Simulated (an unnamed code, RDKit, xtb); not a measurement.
# CH9FO2Si3: ranking a sample of isomers, part 3 of 3

Which of a sample of isomers of CH9FO2Si3 is the most stable in the gas at 298.15 K, and what are its properties? The sample is small against all isomers, and the most stable one of this formula need not be in it.

xtb, the unnamed code and PySCF; isolated molecules. Earlier steps stand in the parts before.

## 9. Energies at the top level

Single points at CCSD(T)/def2-SVP + MP2/def2-TZVPP - MP2/def2-SVP on the refined geometries decide the order.

c962b, CCSD(T)/def2-SVP:

The input, input.yaml:

```yaml
crystal:
  periodic: [false, false, false]
  atoms:
    - {symbol: C, position_ang: [2.126968, 1.442799, -0.446082]}
    - {symbol: F, position_ang: [3.752825, -0.824496, 0.148455]}
    - {symbol: O, position_ang: [1.036880, 0.747671, -1.045558]}
    - {symbol: O, position_ang: [1.642216, -0.403902, 1.717004]}
    - {symbol: Si, position_ang: [2.857527, 0.316881, 0.883740]}
    - {symbol: Si, position_ang: [0.212743, 1.290397, -2.401247]}
    - {symbol: Si, position_ang: [0.125013, -1.093957, 1.577270]}
    - {symbol: H, position_ang: [3.750261, 1.039672, 1.818383]}
    - {symbol: H, position_ang: [2.903513, 1.708854, -1.191511]}
    - {symbol: H, position_ang: [1.790730, 2.396305, 0.010777]}
    - {symbol: H, position_ang: [1.151001, 1.446548, -3.552928]}
    - {symbol: H, position_ang: [-0.816692, 0.264144, -2.701885]}
    - {symbol: H, position_ang: [-0.431340, 2.612227, -2.133213]}
    - {symbol: H, position_ang: [0.059619, -2.008835, 0.405477]}
    - {symbol: H, position_ang: [-0.122675, -1.868915, 2.823774]}
    - {symbol: H, position_ang: [-0.912991, -0.032975, 1.454455]}
basis:
  gaussian: {orbitals: def2-SVP}
correlation: {method: ccsd_t, frozen_orbitals: {F: 1, C: 1, Si: 5, O: 1, H: 0}}
```

On the command line:

```bash
$ dft run input.yaml --threads 4 --pin off --max-ram 7830MiB --events-out events.jsonl --progress --plain --runs-dir runs
```

The program printed, shortened:

```text
Warning: RAYON_NUM_THREADS=4 ignored (pool sized by the plan → 4); use --threads N
Functional definition: HF
  name "HF"
[...]
1486 factors; integrals over basis functions are off by at most 1.2e-3 eV
[...]
mean field -31531.09155606 eV, -1158.7462421437 hartree, gradient 2.4e-6 eV, S^2 0.000000; 0 other end points of the search recorded, 0 dependent functions left out
19 core orbitals not correlated: weight in the atoms' cores, before any rotation towards them, 1.000 or more for the frozen orbitals, at most 0.000 for the correlated occupied ones
reference -31531.09155606 eV, -1158.7462421437 hartree; 22, 22 occupied and 114, 114 virtual orbitals, 1486 factors
second order -26.71324716 eV of doubles, -0.00000000 eV of singles
cycle   1  -27.72197471 eV  change    -1.0e0 eV  update   1.3e-1
[...]
cycle   9  -28.67940054 eV  change   -1.6e-5 eV  update   1.6e-5
perturbative correction -0.64065307 eV, -0.0235435662 hartree
Total energy: -31560.41160967 eV, -1159.8237342401 hartree
```

It took 40 s on 4 threads of Arm Neoverse V1, shared host; peak memory 1.4 GiB.

## 10. c962b at MP2/def2-TZVPP

input.yaml: that of step 9 with these lines changed.

```diff
@@ -20,3 +20,6 @@
 basis:
-  gaussian: {orbitals: def2-SVP}
-correlation: {method: ccsd_t, frozen_orbitals: {F: 1, C: 1, Si: 5, O: 1, H: 0}}
+  gaussian:
+    orbitals: def2-TZVPP
+correlation:
+  method: mp2
+  frozen_orbitals: {F: 1, C: 1, Si: 5, O: 1, H: 0}
```

On the command line:

```bash
$ dft run input.yaml --threads 4 --pin off --max-ram 7830MiB --events-out events.jsonl --progress --plain --runs-dir runs
```

The program printed, shortened:

```text
Warning: RAYON_NUM_THREADS=4 ignored (pool sized by the plan → 4); use --threads N
Functional definition: HF
  name "HF"
[...]
2207 factors; integrals over basis functions are off by at most 9.3e-4 eV
[...]
mean field -31549.80369964 eV, -1159.4339007368 hartree, gradient 3.9e-6 eV, S^2 0.000000; 0 other end points of the search recorded, 0 dependent functions left out
19 core orbitals not correlated: weight in the atoms' cores, before any rotation towards them, 1.000 or more for the frozen orbitals, at most 0.000 for the correlated occupied ones
reference -31549.80369964 eV, -1159.4339007368 hartree; 22, 22 occupied and 335, 335 virtual orbitals, 2207 factors
second order -34.24033295 eV of doubles, -0.00000000 eV of singles
Total energy: -31584.04403260 eV, -1160.6922097639 hartree
```

It took 12 s on 4 threads of Arm Neoverse V1, shared host; peak memory 1.4 GiB.

## 11. c686a at CCSD(T)/def2-SVP

The input, input.yaml:

```yaml
crystal:
  periodic: [false, false, false]
  atoms:
    - {symbol: C, position_ang: [0.520569, 0.985172, 2.039997]}
    - {symbol: F, position_ang: [1.020393, -1.793140, -2.392145]}
    - {symbol: O, position_ang: [1.076610, 0.308363, 0.932493]}
    - {symbol: O, position_ang: [3.046945, -1.780617, -0.652539]}
    - {symbol: Si, position_ang: [1.232085, 0.929890, -0.617956]}
    - {symbol: Si, position_ang: [2.214748, -0.883575, -1.754551]}
    - {symbol: Si, position_ang: [3.091296, -2.414670, 0.893926]}
    - {symbol: H, position_ang: [1.083788, 1.905292, 2.284800]}
    - {symbol: H, position_ang: [0.557792, 0.317288, 2.914500]}
    - {symbol: H, position_ang: [-0.535402, 1.262725, 1.863208]}
    - {symbol: H, position_ang: [-0.095630, 1.343453, -1.171997]}
    - {symbol: H, position_ang: [2.110998, 2.144792, -0.619148]}
    - {symbol: H, position_ang: [3.129334, -0.535768, -2.872478]}
    - {symbol: H, position_ang: [3.979586, -3.608936, 0.858631]}
    - {symbol: H, position_ang: [1.733115, -2.826954, 1.342294]}
    - {symbol: H, position_ang: [3.661366, -1.415940, 1.838903]}
basis:
  gaussian: {orbitals: def2-SVP}
correlation: {method: ccsd_t, frozen_orbitals: {F: 1, C: 1, Si: 5, O: 1, H: 0}}
```

On the command line:

```bash
$ dft run input.yaml --threads 4 --pin off --max-ram 7830MiB --events-out events.jsonl --progress --plain --runs-dir runs
```

The program printed, shortened:

```text
Warning: RAYON_NUM_THREADS=4 ignored (pool sized by the plan → 4); use --threads N
Functional definition: HF
  name "HF"
[...]
1488 factors; integrals over basis functions are off by at most 1.5e-3 eV
[...]
mean field -31530.92737457 eV, -1158.7402085851 hartree, gradient 1.3e-6 eV, S^2 0.000000; 0 other end points of the search recorded, 0 dependent functions left out
19 core orbitals not correlated: weight in the atoms' cores, before any rotation towards them, 1.000 or more for the frozen orbitals, at most 0.000 for the correlated occupied ones
reference -31530.92737457 eV, -1158.7402085851 hartree; 22, 22 occupied and 114, 114 virtual orbitals, 1488 factors
second order -26.68975277 eV of doubles, -0.00000000 eV of singles
cycle   1  -27.72797717 eV  change    -1.0e0 eV  update   1.3e-1
[...]
cycle   9  -28.69165574 eV  change   -2.1e-5 eV  update   2.2e-5
perturbative correction -0.64514050 eV, -0.0237084761 hartree
Total energy: -31560.26417081 eV, -1159.8183159618 hartree
```

Run time: 40 s. Hardware: 4 threads of Arm Neoverse V1, shared host; peak memory 1.4 GiB.

## 12. The ranking

Energies in kcal/mol from c962b; G adds the thermal terms to the CCSD(T)/def2-SVP + MP2/def2-TZVPP - MP2/def2-SVP energy. The columns left of the relaxed level are at the tight-binding geometries.

```tsv
label	SMILES	spin	GFN2-xTB	HF/STO-3G	r2SCAN-D4/def2-SVP	B3LYP/def2-SVP	HF/def2-SVP	MP2/def2-SVP	CCSD(T)/def2-SVP + MP2/def2-TZVPP - MP2/def2-SVP	G	share at equilibrium	T1
c962b	F[Si@@H](CO[SiH3])O[SiH3]	singlet	0.0	0.0	0.0	0.0	0.0	0.0	0.0	0.0	99.8 %	0.012
c686a	CO[SiH2][Si@H](F)O[SiH3]	singlet	1.3	2.3	4.2	1.9	3.8	4.3	3.0	3.8	0.2 %	0.012
c552d	FC[SiH](O[SiH3])O[SiH3]	singlet	4.7	-6.0	6.9	6.2	4.3	8.4	7.3	6.2	< 0.1 %	0.012
```

Lowest found: c962b, `F[Si@@H](CO[SiH3])O[SiH3]`, a singlet. Bond lengths: C1–O3 1.425 Å, C1–Si5 1.889 Å, F2–Si5 1.626 Å, O4–Si5 1.640 Å, O3–Si6 1.677 Å, O4–Si7 1.673 Å, Si5–H8 1.481 Å, C1–H9 1.109 Å, C1–H10 1.109 Å, Si6–H11 1.494 Å, Si6–H12 1.484 Å, Si6–H13 1.495 Å, Si7–H14 1.488 Å, Si7–H15 1.489 Å, Si7–H16 1.489 Å. Some angles: C1–O3–Si6 123.9°, O3–C1–Si5 107.5°, C1–Si5–F2 108.2°, C1–Si5–O4 109.4°, F2–Si5–O4 109.2°, Si5–O4–Si7 144.2°, O3–C1–H9 111.7°, O3–C1–H10 111.1°, Si5–C1–H9 110.2°, Si5–C1–H10 109.8°.

```xyz
16

C     2.1270    1.4428   -0.4461
F     3.7528   -0.8245    0.1485
O     1.0369    0.7477   -1.0456
O     1.6422   -0.4039    1.7170
Si    2.8575    0.3169    0.8837
Si    0.2127    1.2904   -2.4012
Si    0.1250   -1.0940    1.5773
H     3.7503    1.0397    1.8184
H     2.9035    1.7089   -1.1915
H     1.7907    2.3963    0.0108
H     1.1510    1.4465   -3.5529
H    -0.8167    0.2641   -2.7019
H    -0.4313    2.6122   -2.1332
H     0.0596   -2.0088    0.4055
H    -0.1227   -1.8689    2.8238
H    -0.9130   -0.0330    1.4545
```

## 13. Results

The summary covers parts 1 to 3.

| quantity | value |
| --- | --- |
| lowest structure found | F[Si@@H](CO[SiH3])O[SiH3], singlet |
| next finalist | CO[SiH2][Si@H](F)O[SiH3], singlet, 3.8 kcal/mol higher in G |
| share at equilibrium, among the finalists | 99.8 % |
| funnel | 16 starts, 16 minima at GFN2-xTB, 8 screening runs, 3 relaxed, 3 ranked |

`F[Si@@H](CO[SiH3])O[SiH3]` comes out lowest. Among the finalists first place is clear (3.8 kcal/mol); structures outside the list aren't covered. GFN2-xTB, r2SCAN-D4/def2-SVP, B3LYP/def2-SVP, HF/def2-SVP and MP2/def2-SVP already put its bonding pattern lowest among the structures in one piece; HF/STO-3G favours the singlet FC[SiH](O[SiH3])O[SiH3] (c552a, not a finalist). 6 minima inside the window were never screened. Lowest found is not proven lowest: the search is finite, and each finalist counts with one conformer. Only 4 drawn patterns were tried, so whole families of isomers are missing, and the result ranks this sample alone.
